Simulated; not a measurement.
# Cs3Cl2: one candidate structure, part 3 of 3

Aim: relax Cs3Cl2 from this start, Ga3Ni2 type (P-3m1, No. 164), and see where it ends.

DFT PBE, scalar-relativistic, plane waves, PAW.

## (4) Relaxing cell and atoms

Input file input.yaml:

```yaml
crystal:
  lattice:
    - [6.1545776504, 0.0, 0.0]
    - [-3.0772888252, 5.3300205948, 0.0]
    - [0.0, 0.0, 7.1805095853]
  atoms:
    - { symbol: Cs, position: [0.0, 0.0, 0.0] }
    - { symbol: Cs, position: [0.3333333333, 0.6666666667, 0.6761753539] }
    - { symbol: Cs, position: [0.6666666667, 0.3333333333, 0.3238246461] }
    - { symbol: Cl, position: [0.3333333333, 0.6666666667, 0.1699816324] }
    - { symbol: Cl, position: [0.6666666667, 0.3333333333, 0.8300183676] }
basis:
  ecutwfc: 420
kpoints:
  mp_grid: { grid: [6, 6, 6] }
hamiltonian:
  xc: pbe
scf:
  occupations: { method: gaussian, width: 0.1 }
output:
  forces: true
  stress: true
  eigenvalues: true
  write_density: true
  write_potential: true
  elf: true
  volumetric_format: npy
relax:
  adjacent_minimum: "off"
  f_tol: 0.01
  max_steps: 80
  cell: { stress_tol: 0.05 }
```

Launch:

```bash
> dft run input.yaml --threads 1 --pin off --max-ram 2560MiB --backend cpu --events-out ev --progress --plain --runs-dir out
```

What it wrote, cut to the lines that bear on the results:

```text
Warning: RAYON_NUM_THREADS=1 ignored (pool sized by the plan → 1); use --threads N
[...]
Pseudopotentials: kind: paw
Pseudopotential: Cs, paw, valence charge 9, recommended cutoff 420 eV (normal), Cs.paw
Pseudopotential: Cl, paw, valence charge 7, recommended cutoff 420 eV (normal), Cl.paw
Functional definition: PBE
[...]
Crystal: 5 atoms, lattice volume = 235.550 Å³
[...]
  cell:  # Å, volume = 235.5496 Å³
    - [6.154577650394029, 0.0, 0.0]
    - [-3.0772888251970145, 5.330020594805171, 0.0]
    - [0.0, 0.0, 7.1805095853]
  atoms:
    - { symbol: Cs, position: [0.0, 0.0, 0.0] }
    - { symbol: Cs, position: [0.3333333333333333, 0.6666666666666666, 0.6761753538999999] }
    - { symbol: Cs, position: [0.6666666666666666, 0.3333333333333333, 0.3238246461] }
    - { symbol: Cl, position: [0.3333333333333333, 0.6666666666666666, 0.1699816324] }
    - { symbol: Cl, position: [0.6666666666666666, 0.3333333333333333, 0.8300183676] }
```

Wall time 38 s (1 thread of Arm Neoverse V1, shared host); peak memory 0.52 GiB.

The steps of the relaxation:

```csv
step,energy from step 1 (eV/cell),largest force component (eV/Å),pressure (GPa),volume (Å³)
1,0.0000,0.0065,0.01,235.55
2,0.0000,0.0065,0.01,235.55
```

Step 1 is the start. Step 2 repeats the geometry before it on a plane-wave basis chosen anew for that cell, so its energy need not be comparable with the rows above.

|  | before | after | change |
| --- | --- | --- | --- |
| a (Å) | 6.155 | 6.155 | 0.0 % |
| b (Å) | 6.155 | 6.155 | 0.0 % |
| c (Å) | 7.181 | 7.181 | 0.0 % |
| volume (Å³/atom) | 47.11 | 47.11 | 0.0 % |
| shortest distance (Å) | 3.546 | 3.546 | 0.0 % |
| space group (0.01 Å) | P-3m1 | P-3m1 | same |

The run keeps the 12 symmetry operations of the start, so it could not have lowered the symmetry.

Density in a lattice plane of the grid's cell (edges 6.15 and 7.18 Å, at 0.333 of the third edge), which holds Cs and Cl.

Ten even steps from '0' (0.01 e/Å³) to '9' (1.72 e/Å³):
```
00000000000234431000
00000000001489973100
00000000002793595100
00000000002794695100
00000000001479963100
00000000000123321000
00000000000001100000
00000000000000000000
00000000000000000000
00000000000011110000
00000000001245431000
00000000002565564100
00000000013641255200
00000000013641255200
00000000002565664100
00000000001245532000
00000000000011110000
00000000000000000000
00000000000000000000
00000000000011100000
```
Columns run along the first of these edges and rows up along the second, over one cell in 20 and 20 even steps from the bottom left corner. Atoms in the plane (fractional): Cs at (0.67, 0.32), Cl at (0.67, 0.83).

ELF in the same plane.

Ten even steps from '0' (0.01) to '9' (0.89):
```
00000000047999998620
00000000268998999841
00000000379984599861
00000000279985699851
00000000158999999740
00011000036899998520
00111000013566664200
00011000000011100000
00000000000011100000
00000000003578875200
00000000037999999620
00000000269986799851
00000000279940169961
00000000279940069961
00011000169986799840
00011000037999999610
00000000003578765200
00000000000011110000
00000000000111110000
00000000014678775300
```
Columns run along the first of these edges and rows up along the second, over one cell in 20 and 20 even steps from the bottom left corner. Atoms in the plane (fractional): Cs at (0.67, 0.32), Cl at (0.67, 0.83).

Both are smooth fields of the valence electrons: close to the nuclei they are not physical.

The highest ELF values outside the cores: 0.98 between the atoms, 3.6 Å from Cs; 0.88 in the shell around Cl, 0.8 Å from Cl.

## (5) Results

What follows sums up all 3 parts. Changes of volume or cell count from the first structure of part 1.

Formation energies count from the elements, computed with the same settings in runs not shown here.

| quantity | value |
| --- | --- |
| cell | a = 6.155 Å, b = 6.155 Å, c = 7.181 Å, α = 90.00°, β = 90.00°, γ = 120.00° |
| space group | P-3m1 (No. 164) |
| volume | 47.11 Å³/atom |
| gap on the mesh | none (metal) |
| formation energy from the elements | -1.468 eV/atom |

In words: The space group stayed P-3m1, and from the first guess the volume went from 36.14 to 47.11 Å³/atom. With -1.47 eV/atom it lies under the elements, which doesn't yet make it stable against other compounds of them. Spin polarisation is off in the runs that give these values; a magnetic solution could lie lower.
